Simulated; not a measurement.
**YCo7: melt and quench**

The task, for YCo7: make an amorphous cell by melting and quenching in short dynamics.

Program: an electronic-structure code. Level of theory: DFT PBE, scalar-relativistic, plane waves, PAW. These are calculated values, not measurements.

### Step 1. Starting point

The cell holds 16 atoms (Co14Y2): a = 5.958 Å, b = 5.951 Å, c = 6.282 Å, α = 89.15°, β = 91.87°, γ = 89.24°.

14 Co, 2 Y were thrown into a skewed cell at random, at 1.00 times a reference volume of the solid, and pushed apart as soft spheres.

Structure file:

```cif
data_structure
_symmetry_space_group_name_H-M 'P 1'
_symmetry_Int_Tables_number 1
_cell_length_a 5.9580
_cell_length_b 5.9510
_cell_length_c 6.2817
_cell_angle_alpha 89.155
_cell_angle_beta 91.868
_cell_angle_gamma 89.240
_cell_volume 222.56
loop_
_atom_site_label
_atom_site_type_symbol
_atom_site_fract_x
_atom_site_fract_y
_atom_site_fract_z
_atom_site_occupancy
Co1 Co 0.60432 0.23568 0.33527 1
Co2 Co 0.61986 0.28636 0.94304 1
Co3 Co 0.91368 0.99942 0.32537 1
Co4 Co 0.63437 0.69620 0.88830 1
Co5 Co 0.60774 0.74286 0.37035 1
Co6 Co 0.47709 0.46269 0.62206 1
Co7 Co 0.20095 0.72904 0.46259 1
Co8 Co 0.34877 0.50124 0.16206 1
Co9 Co 0.98872 0.30987 0.10280 1
Co10 Co 0.14254 0.55817 0.82236 1
Co11 Co 0.87985 0.47037 0.52937 1
Co12 Co 0.48503 0.00771 0.64986 1
Co13 Co 0.20828 0.24099 0.43928 1
Co14 Co 0.94223 0.67926 0.14381 1
Y1 Y 0.31064 0.96953 0.07432 1
Y2 Y 0.96265 0.00834 0.76226 1
```

### Step 2. Stage at 2570 K

The cutoff is lowered while the worst contacts of the packing are taken out. One k point, a Fermi-Dirac width of 0.222 eV and a fixed cell.

File input.yaml:

```yaml
crystal:
  lattice:
    - [5.957029, 0.039877, -0.099824]
    - [0.039877, 5.950687, 0.045417]
    - [-0.099824, 0.045417, 6.28073]
  atoms:
    - { symbol: Co, position: [0.6043163686, 0.2356773178, 0.3352729629] }
    - { symbol: Co, position: [0.6198575845, 0.2863568119, 0.943044274] }
    - { symbol: Co, position: [0.9136819089, 0.9994212808, 0.325366656] }
    - { symbol: Co, position: [0.6343739378, 0.6961999943, 0.8882955715] }
    - { symbol: Co, position: [0.6077432936, 0.742858848, 0.3703488935] }
    - { symbol: Co, position: [0.477085025, 0.4626872042, 0.6220557801] }
    - { symbol: Co, position: [0.2009465425, 0.7290350996, 0.4625942196] }
    - { symbol: Co, position: [0.3487690201, 0.5012362762, 0.1620574669] }
    - { symbol: Co, position: [0.9887211776, 0.3098733145, 0.102799161] }
    - { symbol: Co, position: [0.1425437987, 0.5581738105, 0.8223557825] }
    - { symbol: Co, position: [0.8798528171, 0.4703731097, 0.5293705304] }
    - { symbol: Co, position: [0.4850307985, 0.0077109638, 0.6498612918] }
    - { symbol: Co, position: [0.2082810399, 0.240994815, 0.4392802582] }
    - { symbol: Co, position: [0.9422250057, 0.6792594991, 0.1438073454] }
    - { symbol: "Y", position: [0.3106370407, 0.9695270777, 0.074320173] }
    - { symbol: "Y", position: [0.9626540783, 0.0083406805, 0.7622646447] }
  symmetry: { detect: false }
basis:
  ecutwfc: 320
  xc_grid: 1
kpoints:
  mp_grid: { grid: [1, 1, 1], shift: [0.25, 0.25, 0.25] }
hamiltonian:
  xc: pbe
scf:
  occupations: { method: fermi_dirac, width: 0.2215 }
  lower_state_search: "off"
  convergence: { dr2_threshold: 1.0e-05 }
output:
  forces: true
  stress: true
md:
  timestep: 3.0
  n_steps: 24
  ensemble: nvt_langevin
  friction: 0.03
  temperature: 2570.0
  initial_velocities: maxwell_boltzmann
  seed: 28307
```

Launch:

```bash
$ dft run input.yaml --threads 2 --pin off --max-ram 5120MiB --backend cpu --events-out ev --progress --plain --runs-dir out
```

Standard output (excerpt; [...] marks lines left out):

```text
Warning: basis.ecutwfc = 320 eV is below the records' recommended 420 eV, and the density's cutoff is lower with it unless basis.ecutrho_ratio is high enough to keep the records' density cutoff: compare with a run at a higher cutoff
Warning: scf.convergence.dr2_threshold = 1e-5 eV is looser than this run's default, which is 1e-7 eV or tighter. The error in the forces grows as the threshold's square root, so leave the key out unless less accurate forces are enough
Warning: output.stress: scf.convergence.dr2_threshold = 1e-5 eV is looser than the 1.6e-9 eV advised for a printed stress (1e-10 eV for each atom of the cell: 16). What an SCF threshold leaves in a stress goes as its square root, and in the free energy as the threshold itself, and one [...]
Warning: RAYON_NUM_THREADS=2 ignored (pool sized by the plan → 2); use --threads N
band count auto-derived: 161 (N_el = 260.0; filled up to band 130; 156 by the electrons, moments and atoms)
[...]
Pseudopotentials: kind: paw
Pseudopotential: Co, paw, valence charge 17, recommended cutoff 420 eV (normal), Co.paw
Pseudopotential: Y, paw, valence charge 11, recommended cutoff 420 eV (normal), Y.paw
Functional definition: PBE
[...]
Crystal: 16 atoms, lattice volume = 222.560 Å³
Basis set: ecut = 320 eV, 2913 PW (Γ)
Bands: 161, of which v1, the nominal top of the filled ones, is band 130 counted from 1 (129 counted from 0)
Symmetry: 1 space group operations
k-points: 1
[...]
SCF iter   1: F=—  HF=-79455.950565 eV  |F-HF|=—  |Δ(HF+E_count)|=         —  Δρ=1.92e-2  dr2=5.60e-1  ethr=1.77e-3  ⟨swp⟩=4.0  Hψ=443  notcnv=0
[...]
md step     0: t =     0.00 fs  T =  2409.4 K  F+E_penalty+E_count = -79455.86485099 eV  E_kin = 4.982973 eV  P_inst = -5.2067 GPa  (7 SCF iters)
[...]
md step     6: t =    18.00 fs  T =  2397.1 K  F+E_penalty+E_count = -79454.76992210 eV  E_kin = 4.957600 eV  P_inst = -3.7174 GPa  (5 SCF iters)
[...]
md step    12: t =    36.00 fs  T =  2076.2 K  F+E_penalty+E_count = -79452.68876869 eV  E_kin = 4.293970 eV  P_inst = 1.5602 GPa  (5 SCF iters)
[...]
md step    18: t =    54.00 fs  T =  2703.3 K  F+E_penalty+E_count = -79451.20050962 eV  E_kin = 5.590813 eV  P_inst = 7.2592 GPa  (5 SCF iters)
[...]
md step    23: t =    69.00 fs  T =  2872.6 K  F+E_penalty+E_count = -79450.72042008 eV  E_kin = 5.941090 eV  P_inst = 7.9779 GPa  (5 SCF iters)
[...]
md step    24: t =    72.00 fs  T =  2675.3 K  F+E_penalty+E_count = -79450.90236045 eV  E_kin = 5.532893 eV  P_inst = 7.1491 GPa  (7 SCF iters)
SCF converged after 7 iterations
Free energy (F): -79450.902360 eV
[...]
E sigma→0 (E₀):  -79448.094343 eV
Entropy (-TS):   -5.616035 eV (-351.002 meV/atom)
Fermi energy:    15.009315 eV
[...]
--- Forces (eV/Å), atoms counted from 1 ---
  atom   1  Co     1.06444743     2.13349371     2.74873804
  atom   2  Co     0.08159970     1.25489522    -2.80087267
  atom   3  Co    -1.30100314     2.57381468     1.31444517
  atom   4  Co    -1.99887486    -0.04052927    -0.21310389
  atom   5  Co    -2.18793585     0.45828214     1.06187400
  atom   6  Co    -0.28375347    -0.88690699    -1.02568217
  atom   7  Co     0.92300872    -2.47209886    -0.11836731
  atom   8  Co     1.07353261     0.87052386    -0.04654435
[...]
--- Stress (GPa, compression-positive) ---
       11.053497       0.427346      -0.230938
        0.427344      -0.966110      -0.736381
       -0.230951      -0.736393       3.393771
  P = ⅓ Tr σ = 4.4937 GPa (44.937 kbar)
--- MD trajectory: 24 steps, t = 0.0 → 72.0 fs ---
  final state: T = 2675.3 K   F+E_penalty+E_count = -79450.90236045 eV   E_kin = 5.532893 eV
```

Wall time 55 s (2 threads of Arm Neoverse V1, shared host); peak memory 0.43 GiB.

### Step 3. The trajectory

The trajectory, every 2 steps (energies from step 0); msd is the mean square displacement from the start, the centre of mass held:

```
time (fs)  T (K)  potential energy change (meV/atom)  pressure (GPa)  msd Co (Å²)  msd Y (Å²)
      0.0   2409                                 0.0            -5.2        0.000       0.000
      6.0   2196                                15.0            -5.4        0.003       0.001
     12.0   1803                                38.2            -5.3        0.011       0.003
     18.0   2397                                68.4            -3.7        0.025       0.006
     24.0   2598                               109.6            -1.9        0.045       0.012
     30.0   2485                               155.4             0.0        0.070       0.017
     36.0   2076                               198.5             1.6        0.095       0.022
     42.0   2797                               233.7             4.2        0.119       0.024
     48.0   2484                               268.0             5.8        0.142       0.024
     54.0   2703                               291.5             7.3        0.160       0.026
     60.0   2475                               311.6             7.9        0.175       0.028
     66.0   3001                               323.8             8.4        0.181       0.031
     72.0   2675                               310.2             7.1        0.181       0.039
```

time (fs), T (K) and a bar:
```
      0.0       2409 #############
      3.0       2085 ######
      6.0       2196 #########
      9.0       1881 ##
     12.0       1803 
     15.0       2097 ######
     18.0       2397 #############
     21.0       2946 #########################
     24.0       2598 #################
     27.0       2360 ############
     30.0       2485 ###############
     33.0       2271 ##########
     39.0       2502 ###############
     42.0       2797 ######################
     45.0       2841 #######################
     48.0       2484 ###############
     51.0       2173 ########
     54.0       2703 ####################
     57.0       2865 #######################
     60.0       2475 ###############
     63.0       3174 ##############################
     66.0       3001 ##########################
     69.0       2873 #######################
     72.0       2675 ###################
```

### Step 4. Langevin stage at 2570 K

One k point, a Fermi-Dirac width of 0.222 eV and a fixed cell.

File input.yaml:

```yaml
crystal:
  lattice:
    - [5.957029, 0.039877, -0.099824]
    - [0.039877, 5.950687, 0.045417]
    - [-0.099824, 0.045417, 6.28073]
  atoms:
    - { symbol: Co, position: [0.5707639898, 0.1481293809, 0.3395050918] }
    - { symbol: Co, position: [0.6601536207, 0.1925149495, 0.0194641378] }
    - { symbol: Co, position: [0.9160775598, 0.9932393262, 0.2754483764] }
    - { symbol: Co, position: [0.7045413627, 0.698926582, 0.9281172948] }
    - { symbol: Co, position: [0.6449577582, 0.6999482872, 0.3619468827] }
    - { symbol: Co, position: [0.5454661613, 0.4731921515, 0.7115394978] }
    - { symbol: Co, position: [0.196221304, 0.8298574752, 0.4671612889] }
    - { symbol: Co, position: [0.342237207, 0.4485325953, 0.1481269713] }
    - { symbol: Co, position: [0.0044810757, 0.2934144833, 0.1007362095] }
    - { symbol: Co, position: [0.1700598042, 0.5044580142, 0.7794003962] }
    - { symbol: Co, position: [0.9003775092, 0.4353717781, 0.4691975033] }
    - { symbol: Co, position: [0.4692302465, 0.9952416751, 0.6392793428] }
    - { symbol: Co, position: [0.1912228354, 0.2618710558, 0.4628647943] }
    - { symbol: Co, position: [0.943399623, 0.6787525204, 0.1749864752] }
    - { symbol: "Y", position: [0.3229243708, 0.9689354026, 0.1007506984] }
    - { symbol: "Y", position: [0.9632744702, 0.968996042, 0.7415828217] }
  symmetry: { detect: false }
basis:
  ecutwfc: 420
  xc_grid: 1
kpoints:
  mp_grid: { grid: [1, 1, 1], shift: [0.25, 0.25, 0.25] }
hamiltonian:
  xc: pbe
scf:
  occupations: { method: fermi_dirac, width: 0.2215 }
  lower_state_search: "off"
  convergence: { dr2_threshold: 1.0e-05 }
output:
  forces: true
  stress: true
md:
  timestep: 3.0
  n_steps: 144
  ensemble: nvt_langevin
  friction: 0.03
  temperature: 2570.0
  initial_velocities: maxwell_boltzmann
  seed: 28308
```

Launch:

```bash
$ dft run input.yaml --threads 2 --pin off --max-ram 5120MiB --backend cpu --events-out ev --progress --plain --runs-dir out
```

Standard output (excerpt; [...] marks lines left out):

```text
Warning: scf.convergence.dr2_threshold = 1e-5 eV is looser than this run's default, which is 1e-7 eV or tighter. The error in the forces grows as the threshold's square root, so leave the key out unless less accurate forces are enough
Warning: output.stress: scf.convergence.dr2_threshold = 1e-5 eV is looser than the 1.6e-9 eV advised for a printed stress (1e-10 eV for each atom of the cell: 16). What an SCF threshold leaves in a stress goes as its square root, and in the free energy as the threshold itself, and one [...]
Warning: RAYON_NUM_THREADS=2 ignored (pool sized by the plan → 2); use --threads N
band count auto-derived: 161 (N_el = 260.0; filled up to band 130; 156 by the electrons, moments and atoms)
[...]
[... 4 set-up lines as earlier in the session ...]
[...]
Crystal: 16 atoms, lattice volume = 222.560 Å³
Basis set: ecut = 420 eV, 4335 PW (Γ)
Bands: 161, of which v1, the nominal top of the filled ones, is band 130 counted from 1 (129 counted from 0)
[... 1 set-up line as earlier in the session ...]
k-points: 1
[...]
SCF iter   1: F=—  HF=-79454.266664 eV  |F-HF|=—  |Δ(HF+E_count)|=         —  Δρ=2.21e-2  dr2=8.22e-1  ethr=1.77e-3  ⟨swp⟩=5.0  Hψ=522  notcnv=0
[...]
md step     0: t =     0.00 fs  T =  2409.4 K  F+E_penalty+E_count = -79454.21848665 eV  E_kin = 4.982973 eV  P_inst = 6.2936 GPa  (7 SCF iters)
[...]
md step    12: t =    36.00 fs  T =  2704.4 K  F+E_penalty+E_count = -79456.35097649 eV  E_kin = 5.593217 eV  P_inst = 0.9781 GPa  (5 SCF iters)
[...]
md step    24: t =    72.00 fs  T =  2035.0 K  F+E_penalty+E_count = -79453.79382532 eV  E_kin = 4.208610 eV  P_inst = 7.2898 GPa  (5 SCF iters)
[...]
md step    36: t =   108.00 fs  T =  3280.6 K  F+E_penalty+E_count = -79455.89436438 eV  E_kin = 6.784788 eV  P_inst = 6.0122 GPa  (5 SCF iters)
[...]
md step    48: t =   144.00 fs  T =  2549.4 K  F+E_penalty+E_count = -79455.63055670 eV  E_kin = 5.272472 eV  P_inst = 3.1706 GPa  (5 SCF iters)
md step    49: t =   147.00 fs  T =  2776.3 K  F+E_penalty+E_count = -79455.38851412 eV  E_kin = 5.741770 eV  P_inst = 3.6375 GPa  (5 SCF iters)
```

### Step 5. More of the same log: Langevin dynamics at 2570 K from the last frame before

The log, continued (excerpt; [...] marks lines left out):

```text
md step    50: t =   150.00 fs  T =  2771.4 K  F+E_penalty+E_count = -79455.19069391 eV  E_kin = 5.731605 eV  P_inst = 3.8054 GPa  (7 SCF iters)
[...]
md step    73: t =   219.00 fs  T =  2556.0 K  F+E_penalty+E_count = -79455.44854850 eV  E_kin = 5.286203 eV  P_inst = 5.5125 GPa  (5 SCF iters)
[...]
md step    96: t =   288.00 fs  T =  2673.7 K  F+E_penalty+E_count = -79454.94231598 eV  E_kin = 5.529540 eV  P_inst = 7.9416 GPa  (5 SCF iters)
[...]
md step   119: t =   357.00 fs  T =  3509.3 K  F+E_penalty+E_count = -79456.05673613 eV  E_kin = 7.257839 eV  P_inst = 5.4418 GPa  (6 SCF iters)
[...]
md step   142: t =   426.00 fs  T =  1953.3 K  F+E_penalty+E_count = -79456.29764098 eV  E_kin = 4.039661 eV  P_inst = 3.5841 GPa  (5 SCF iters)
md step   143: t =   429.00 fs  T =  2084.5 K  F+E_penalty+E_count = -79456.44347005 eV  E_kin = 4.311151 eV  P_inst = 3.2329 GPa  (5 SCF iters)
[...]
SCF converged after 6 iterations
Free energy (F): -79456.513787 eV
[...]
E sigma→0 (E₀):  -79453.696482 eV
Entropy (-TS):   -5.634609 eV (-352.163 meV/atom)
Fermi energy:    15.097248 eV
[...]
--- Forces (eV/Å), atoms counted from 1 ---
  atom   1  Co    -1.01043234    -0.42484383    -0.18792406
  atom   2  Co    -2.09900971     0.90135686    -2.44101925
  atom   3  Co    -0.02257281    -0.29251512    -0.09877091
  atom   4  Co     0.11144899    -0.14513150    -0.26357263
  atom   5  Co     1.08498358     0.25145966    -0.48505898
  atom   6  Co     0.89707599     0.28639354     0.22704713
  atom   7  Co    -0.71134327     1.13974698     0.32570545
  atom   8  Co     2.07562286    -1.50604696     0.41445417
[...]
--- Stress (GPa, compression-positive) ---
        2.784090      -4.562633       4.144185
       -4.562637      -3.304524       3.777996
        4.144175       3.778009       3.162681
  P = ⅓ Tr σ = 0.8807 GPa (8.807 kbar)
--- MD trajectory: 144 steps, t = 0.0 → 432.0 fs ---
  final state: T = 1995.5 K   F+E_penalty+E_count = -79456.51378672 eV   E_kin = 4.127041 eV
```

Wall time 7.3 min (2 threads of Arm Neoverse V1, shared host); peak memory 0.5 GiB.

### Step 6. Frames and traces

One step in 8; energies are changes from step 0; msd is the mean square displacement from the start, the centre of mass held:

| time (fs) | T (K) | potential energy change (meV/atom) | pressure (GPa) | msd Co (Å²) | msd Y (Å²) |
| --- | --- | --- | --- | --- | --- |
| 0.0 | 2409 | 0.0 | 6.3 | 0.000 | 0.000 |
| 24.0 | 2711 | -77.9 | 3.1 | 0.042 | 0.016 |
| 48.0 | 3115 | -101.4 | 2.7 | 0.150 | 0.041 |
| 72.0 | 2035 | 26.5 | 7.3 | 0.266 | 0.106 |
| 96.0 | 2676 | -49.9 | 6.7 | 0.318 | 0.077 |
| 120.0 | 2476 | -150.2 | 3.5 | 0.319 | 0.030 |
| 144.0 | 2549 | -88.3 | 3.2 | 0.309 | 0.058 |
| 168.0 | 3246 | -58.7 | 5.7 | 0.312 | 0.178 |
| 192.0 | 2198 | -79.2 | 5.4 | 0.323 | 0.255 |
| 216.0 | 2292 | -79.9 | 5.1 | 0.351 | 0.183 |
| 240.0 | 2416 | -31.0 | 7.3 | 0.367 | 0.139 |
| 264.0 | 2164 | -54.2 | 8.0 | 0.344 | 0.079 |
| 288.0 | 2674 | -45.2 | 7.9 | 0.328 | 0.120 |
| 312.0 | 2610 | -58.5 | 6.4 | 0.362 | 0.338 |
| 336.0 | 1961 | 30.9 | 8.5 | 0.417 | 0.430 |
| 360.0 | 3427 | -117.4 | 5.4 | 0.513 | 0.407 |
| 384.0 | 1592 | 4.1 | 9.2 | 0.664 | 0.404 |
| 408.0 | 1884 | -87.3 | 6.0 | 0.669 | 0.365 |
| 432.0 | 1996 | -143.5 | 2.9 | 0.639 | 0.361 |

time (fs), T (K) and a bar:
```
      0.0       2409 ##############
     18.0       1898 ######
     39.0       2753 ###################
     57.0       2330 #############
     75.0       2554 ################
     93.0       2614 #################
    114.0       2247 ###########
    132.0       2104 #########
    150.0       2771 ###################
    168.0       3246 ##########################
    189.0       2571 ################
    207.0       1475 
    225.0       2442 ##############
    243.0       2055 #########
    264.0       2164 ##########
    282.0       2515 ###############
    300.0       2530 ################
    318.0       3098 ########################
    339.0       1956 #######
    357.0       3509 ##############################
    375.0       2560 ################
    393.0       2118 #########
    414.0       2437 ##############
    432.0       1996 ########
```

Pair distribution over the second half of the run:

```csv
r (Å),g Co–Co,g Co–Y
0.68,0.00,0.00
0.84,0.00,0.00
1.00,0.00,0.00
1.16,0.00,0.00
1.32,0.00,0.00
1.48,0.00,0.00
1.64,0.00,0.00
1.80,0.04,0.00
1.96,0.58,0.00
2.12,1.74,0.06
2.28,2.29,0.11
2.44,1.98,0.81
2.60,1.61,1.91
2.76,1.22,2.29
2.92,1.12,2.85
```

First peaks of g(r) (not always the tallest), and, where a minimum follows, the mean number of second-named atoms round a first-named one up to the next minimum:

| pair | peak (Å) | height | minimum (Å) | neighbours |
| --- | --- | --- | --- | --- |
| Co–Co | 2.28 | 2.3 | - | - |

(Continued in part 2 of 2.)
